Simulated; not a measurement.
# Cl4Si (tetrachlorosilane): r2SCAN0/cc-pVDZ

What is the electronic atomisation energy of Cl4Si (tetrachlorosilane) at r2SCAN0/cc-pVDZ? 

The calculation is run with an electronic-structure code.

## 1. The system as given

Cl4Si has 5 atoms, charge 0, and is taken as a singlet. SMILES: `Cl[Si](Cl)(Cl)Cl`. The shape is that of a PBE0-D4/def2-TZVP optimisation.

Bond lengths: Cl1–Si2 2.021 Å, Si2–Cl3 2.022 Å, Si2–Cl4 2.022 Å, Si2–Cl5 2.021 Å. Angles: Cl1–Si2–Cl3 109.5°, Cl1–Si2–Cl4 109.5°, Cl1–Si2–Cl5 109.5°, Cl3–Si2–Cl4 109.5°, Cl3–Si2–Cl5 109.5°, Cl4–Si2–Cl5 109.5°.

## 2. A single-point energy at r2SCAN0/cc-pVDZ

File job.yaml:

```yaml
crystal:
  periodic: [false, false, false]
  atoms:
    - {symbol: Cl, position_ang: [-0.962600, -0.087600, 1.762300]}
    - {symbol: Si, position_ang: [0.010000, -0.014700, -0.008300]}
    - {symbol: Cl, position_ang: [1.655400, -1.185900, 0.078100]}
    - {symbol: Cl, position_ang: [-1.212100, -0.676900, -1.476100]}
    - {symbol: Cl, position_ang: [0.559300, 1.891400, -0.397500]}
basis:
  gaussian:
    orbitals: cc-pVDZ
hamiltonian:
  xc: {name: r2SCAN0}
accuracy: high
output: {orbitals: {seedname: orbitals}}
```

Launch:

```
$ dft run job.yaml --threads 1 --pin off --max-ram 3480MiB --events-out events.jsonl --progress --plain --runs-dir runs
```

The log of the run:

```text
Warning: RAYON_NUM_THREADS=1 ignored (pool sized by the plan → 1); use --threads N
Functional definition: r2SCAN0
  name "r2SCAN0"
  parameter a = 0.25
  parameter k0 = 0.174
  parameter k1 = 0.065
  parameter a1 = 4.9479
  exchange = (1 - a)*r2scan_x(k0 = k0, k1 = k1, a1 = a1) + a*exact_x
  correlation = r2scan_c
2011 factors; integrals over basis functions are off by at most 3.0e-9 eV
mean field evaluation 1: about -57968.9805 eV, gradient 1.6e1 eV
mean field evaluation 2: about -57968.9065 eV, gradient 1.7e1 eV
mean field evaluation 4: about -57969.6641 eV, gradient 1.9e-1 eV
mean field evaluation 8: about -57969.8414 eV, gradient 8.8e-3 eV
mean field evaluation 16: about -57969.8414 eV, gradient 1.8e-6 eV
mean field -57969.84140076 eV, -2130.3523781081 hartree, gradient 5.1e-8 eV, S^2 0.000000; 0 other end points of the search recorded, 0 dependent functions left out
reference -57969.84140120 eV, -2130.3523781242 hartree; 41, 41 occupied and 49, 49 virtual orbitals, 2011 factors
Total energy: -57969.84140120 eV, -2130.3523781242 hartree
```

Wall time 12 s (1 thread of Intel Xeon 6975P-C (Granite Rapids), shared host); peak memory 0.46 GiB.

## 3. The Cl atom, same level

File input.yaml:

```yaml
crystal:
  periodic: [false, false, false]
  atoms:
    - {symbol: Cl, position_ang: [0.000000, 0.000000, 0.000000]}
basis:
  gaussian:
    orbitals: cc-pVDZ
magnetization:
  spin_polarized: true
  initial_magnetization: 1
hamiltonian:
  xc: {name: r2SCAN0}
accuracy: high
```

Run the same way, it converges to -460.10947 Eh (log not shown).

## 4. The Si atom, same level

File run.yaml:

```yaml
basis:
  gaussian:
    orbitals: cc-pVDZ
crystal:
  periodic: [false, false, false]
  atoms:
    - {symbol: Si, position_ang: [0.000000, 0.000000, 0.000000]}
hamiltonian:
  xc: {name: r2SCAN0}
accuracy: high
magnetization:
  spin_polarized: true
  initial_magnetization: 2
```

Run the same way, it converges to -289.33825 Eh (log not shown).

## 5. What came out

At r2SCAN0/cc-pVDZ:

| quantity | value |
| --- | --- |
| molecule: total energy | -2130.35238 Eh |
| molecule: HOMO energy | -9.80 eV |
| molecule: LUMO energy | -0.36 eV |
| molecule: HOMO–LUMO gap | 9.45 eV |
| Cl atom: total energy | -460.10947 Eh |
| Cl atom: ⟨S²⟩ | 0.754 |
| Si atom: total energy | -289.33825 Eh |
| Si atom: ⟨S²⟩ | 2.008 |
| electronic atomisation energy | 15.680 eV |

In words: Taking the molecule apart into free atoms costs 15.68 eV (1513 kJ/mol), before zero-point energy and without spin-orbit coupling.
